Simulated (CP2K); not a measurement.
# CH4BF2N (SMILES BC(N)(F)F) at IPEA1-xTB

Aim: the vertical electron affinity of CH4BF2N at IPEA1-xTB, from 2 runs. 

The results are computed with CP2K 2026.2.

2 further runs of the same task are left out: 2 set aside as unsound or not needed.

## Step 1: Starting point

CH4BF2N: 9 atoms, total charge 0, spin state singlet. As SMILES, `BC(N)(F)F`. The coordinates come from a GFN2-xTB relaxation. This is one conformer, not always the lowest.

Bond lengths: B1–C2 1.604 Å, C2–N3 1.398 Å, C2–F4 1.366 Å, C2–F5 1.434 Å, B1–H6 1.162 Å, B1–H7 1.162 Å, N3–H8 1.008 Å, N3–H9 1.013 Å. Some angles: B1–C2–N3 116.8°, B1–C2–F4 114.4°, B1–C2–F5 103.5°, N3–C2–F4 107.7°, N3–C2–F5 111.6°, F4–C2–F5 101.7°, C2–B1–H6 117.7°, C2–B1–H7 118.9°, C2–N3–H8 113.4°, C2–N3–H9 112.9°.

## Step 2: Energy and forces at IPEA1-xTB

Input file job.inp:

```
&FORCE_EVAL
   METHOD Quickstep
   &DFT
      CHARGE 0
      MULTIPLICITY 1
      ! Quickstep
      &QS
         METHOD XTB
         EPS_DEFAULT 1.0E-10
         &XTB
            GFN_TYPE TBLITE
            &TBLITE
               METHOD IPEA1
            &END TBLITE
            CHECK_ATOMIC_CHARGES F
         &END XTB
      &END QS
      ! isolated system
      &POISSON
         PERIODIC NONE
         POISSON_SOLVER ANALYTIC
      &END POISSON
      ! SCF settings
      &SCF
         SCF_GUESS ATOMIC
         EPS_SCF 1.0E-07
         MAX_SCF 150
         ADDED_MOS 4
         &DIAGONALIZATION
            ALGORITHM STANDARD
         &END DIAGONALIZATION
         &MIXING
            METHOD DIRECT_P_MIXING
            ALPHA 0.4
         &END MIXING
         &SMEAR ON
            METHOD FERMI_DIRAC
            ELECTRONIC_TEMPERATURE [K] 300
         &END SMEAR
      &END SCF
      ! extra output
      &PRINT
         &MOMENTS
            PERIODIC F
            REFERENCE COM
            MAX_MOMENT 1
         &END MOMENTS
         &MO ON
            ENERGIES T
            OCCUPATION_NUMBERS T
            NDIGITS 6
            &EACH
               QS_SCF 0
            &END EACH
            ADD_LAST NUMERIC
         &END MO
         &HIRSHFELD OFF
         &END HIRSHFELD
      &END PRINT
   &END DFT
   ! atoms, cell and kinds
   &SUBSYS
      &CELL
         ABC [angstrom] 12.7 13.3 13.4
         PERIODIC NONE
      &END CELL
      &COORD
         B     -0.633910     0.981860    -0.710720
         C      0.342510    -0.175400    -0.182500
         N     -0.152550    -1.003990     0.829310
         F      0.850750    -0.976570    -1.164640
         F      1.510040     0.538960     0.243800
         H     -1.233300     1.586780     0.080510
         H     -0.650610     1.227930    -1.845960
         H     -0.559850    -0.496590     1.599100
         H      0.526920    -1.682980     1.151090
      &END COORD
      &TOPOLOGY
         &CENTER_COORDINATES
         &END CENTER_COORDINATES
      &END TOPOLOGY
   &END SUBSYS
   &PRINT
      &FORCES ON
      &END FORCES
   &END PRINT
&END FORCE_EVAL

&GLOBAL
   PROJECT_NAME job
   RUN_TYPE ENERGY_FORCE
   PRINT_LEVEL MEDIUM
&END GLOBAL
```

The run is started by

```bash
OMP_NUM_THREADS=1 cp2k.psmp -i job.inp > job.out 2>&1
```

What it wrote:

```text
CP2K| version string:                                       CP2K version 2026.2
[...]
 GLOBAL| Method name                                                        CP2K
[...]
 GLOBAL| Run type                                                   ENERGY_FORCE
[...]
                             - Atoms:                                          9
[...]
                             - Spherical basis functions:                     33
[...]
 Number of electrons:                                                         30
[...]
  *** SCF run converged in    17 steps ***
[...]
  Fermi energy:                                                -0.35616228435939
[...]
 TB_DIPOLE| Moment [Debye]         -1.67847215      -0.08118978       1.49798280
 TB_DIPOLE| Derivative [a.u.]       0.00000000       0.00000000       0.00000000
[...]
 ENERGY| Total FORCE_EVAL ( QS ) energy [hartree]            -20.856818002619374
 FORCES| Atomic forces [hartree/bohr]
 FORCES|   Atom     x               y               z               |f|
 FORCES|      1  1.19144198E-02 -1.25465029E-02  6.70534419E-03   1.85561250E-02
 FORCES|      2  2.65329653E-03 -8.54797281E-04 -1.07891067E-02   1.11434054E-02
 FORCES|      3 -4.21911438E-03 -4.21242855E-03 -3.44260116E-03   6.88454669E-03
 FORCES|      4 -3.19744716E-03 -1.35172368E-03 -5.16331507E-04   3.50961871E-03
 FORCES|      5 -7.86482325E-04  5.10862643E-03  5.41470499E-03   7.48569626E-03
 FORCES|      6 -8.27886898E-03  8.11256598E-03  1.02731327E-02   1.54884038E-02
 FORCES|      7 -6.20269395E-04  3.29993006E-03 -1.55312656E-02   1.58900750E-02
 FORCES|      8 -7.74229469E-04  4.52541871E-03  7.15563283E-03   8.50187785E-03
 FORCES|      9  3.30869539E-03 -2.08108876E-03  7.30490365E-04   3.97643204E-03
 FORCES| Sum    -9.41087486E-17  8.67361738E-18 -3.42607887E-17
 FORCES| Total atomic force                                       1.00526065E-16
[...]
```

It took 0.24 s on 1 thread of Arm Neoverse V2, shared host.

## Step 3: The doublet anion

Input file gas.inp:

```
&GLOBAL
   PROJECT gas
   RUN_TYPE ENERGY_FORCE
   PRINT_LEVEL MEDIUM
&END GLOBAL

&FORCE_EVAL
   METHOD Quickstep
   &DFT
      CHARGE -1
      MULTIPLICITY 2
      LSD T
      &QS
         METHOD XTB
         EPS_DEFAULT 1.0E-10
         &XTB
            GFN_TYPE TBLITE
            &TBLITE
               METHOD IPEA1
            &END TBLITE
            CHECK_ATOMIC_CHARGES F
         &END XTB
      &END QS
      &POISSON
         PERIODIC NONE
         POISSON_SOLVER ANALYTIC
      &END POISSON
      &SCF
         SCF_GUESS ATOMIC
         EPS_SCF 1.0E-07
         MAX_SCF 150
         ADDED_MOS 4
         &DIAGONALIZATION
            ALGORITHM STANDARD
         &END DIAGONALIZATION
         &MIXING
            METHOD DIRECT_P_MIXING
            ALPHA 0.4
         &END MIXING
         &SMEAR ON
            METHOD FERMI_DIRAC
            ELECTRONIC_TEMPERATURE [K] 300
         &END SMEAR
      &END SCF
      &PRINT
         &MOMENTS
            PERIODIC F
            REFERENCE COM
            MAX_MOMENT 1
         &END MOMENTS
         &MO ON
            ENERGIES T
            OCCUPATION_NUMBERS T
            NDIGITS 6
            &EACH
               QS_SCF 0
            &END EACH
            ADD_LAST NUMERIC
         &END MO
         &HIRSHFELD OFF
         &END HIRSHFELD
      &END PRINT
   &END DFT
   &SUBSYS
      &CELL
         ABC 12.7 13.3 13.4
         PERIODIC NONE
      &END CELL
      &COORD
         B     -0.633910     0.981860    -0.710720
         C      0.342510    -0.175400    -0.182500
         N     -0.152550    -1.003990     0.829310
         F      0.850750    -0.976570    -1.164640
         F      1.510040     0.538960     0.243800
         H     -1.233300     1.586780     0.080510
         H     -0.650610     1.227930    -1.845960
         H     -0.559850    -0.496590     1.599100
         H      0.526920    -1.682980     1.151090
      &END COORD
      &TOPOLOGY
         &CENTER_COORDINATES
         &END CENTER_COORDINATES
      &END TOPOLOGY
   &END SUBSYS
   &PRINT
      &FORCES ON
      &END FORCES
   &END PRINT
&END FORCE_EVAL
```

The run is started by

```bash
OMP_NUM_THREADS=1 cp2k.psmp gas.inp > gas.out
```

What it wrote:

```text
CP2K| version string:                                       CP2K version 2026.2
[...]
 GLOBAL| Method name                                                        CP2K
[...]
 GLOBAL| Run type                                                   ENERGY_FORCE
[...]
                             - Atoms:                                          9
[...]
                             - Spherical basis functions:                     33
[...]
 Number of electrons:                                                         16
[...]
  *** SCF run converged in    21 steps ***
[...]
  Fermi energy:                                                -0.07560286919062
[...]
 TB_DIPOLE| Moment [Debye]          2.10759536      -3.18897326       2.11825014
 TB_DIPOLE| Derivative [a.u.]       0.00000000       0.00000000       0.00000000
[...]
 ENERGY| Total FORCE_EVAL ( QS ) energy [hartree]            -21.058119362421671
 FORCES| Atomic forces [hartree/bohr]
 FORCES|   Atom     x               y               z               |f|
 FORCES|      1 -2.50182342E-02 -2.41690747E-02 -6.19720333E-03   3.53335753E-02
 FORCES|      2 -2.97857335E-02  2.51577055E-02 -2.15366872E-02   4.45413175E-02
 FORCES|      3  1.70433387E-03 -1.51054043E-02  3.87390000E-03   1.56870996E-02
 FORCES|      4  6.49001698E-03 -1.21197487E-02 -7.21945540E-03   1.55283343E-02
 FORCES|      5  4.29037050E-02  4.06277037E-04  2.53416719E-02   4.98306461E-02
 FORCES|      6 -3.79792930E-03  1.55569658E-02  1.28423096E-02   2.05272591E-02
 FORCES|      7  4.13035872E-03  8.74476405E-03 -1.72014007E-02   1.97337008E-02
 FORCES|      8 -1.37812540E-03  4.60739586E-03  5.42156861E-03   7.24711890E-03
 FORCES|      9  4.75160780E-03 -3.07888054E-03  4.67529645E-03   7.34272966E-03
 FORCES| Sum     1.28369537E-16 -3.54750951E-16 -1.83880688E-16
 FORCES| Total atomic force                                       4.19689269E-16
[...]
```

Wall time 0.26 s (1 thread of Arm Neoverse V2, shared host).

## Step 4: Outcome

At IPEA1-xTB:

```
                                                  quantity         value
                             singlet CH4BF2N: total energy  -20.85682 Eh
singlet CH4BF2N: dipole moment (from atomic charges alone)        2.25 D
                              singlet CH4BF2N: HOMO energy     -12.53 eV
                              singlet CH4BF2N: LUMO energy      -8.80 eV
                            singlet CH4BF2N: HOMO–LUMO gap       3.73 eV
                 singlet CH4BF2N: largest force on an atom    0.954 eV/Å
                               doublet anion: total energy  -21.05812 Eh
         doublet anion: HOMO energy (highest over α and β)      -2.33 eV
          doublet anion: LUMO energy (lowest over α and β)      -1.78 eV
                   doublet anion: largest force on an atom    2.562 eV/Å
         vertical electron affinity (to the doublet anion)      5.478 eV
```

At fixed nuclei the extra electron is bound by 5.48 eV (126 kcal/mol). The largest force (singlet CH4BF2N) is 0.95 eV/Å: the shape isn't a stationary point for this species at this level. No empirical shift is applied, and without it xTB methods put this difference several eV too high. The dipole (singlet CH4BF2N) comes from point charges on the atoms alone, without atomic dipoles, so it is partial.
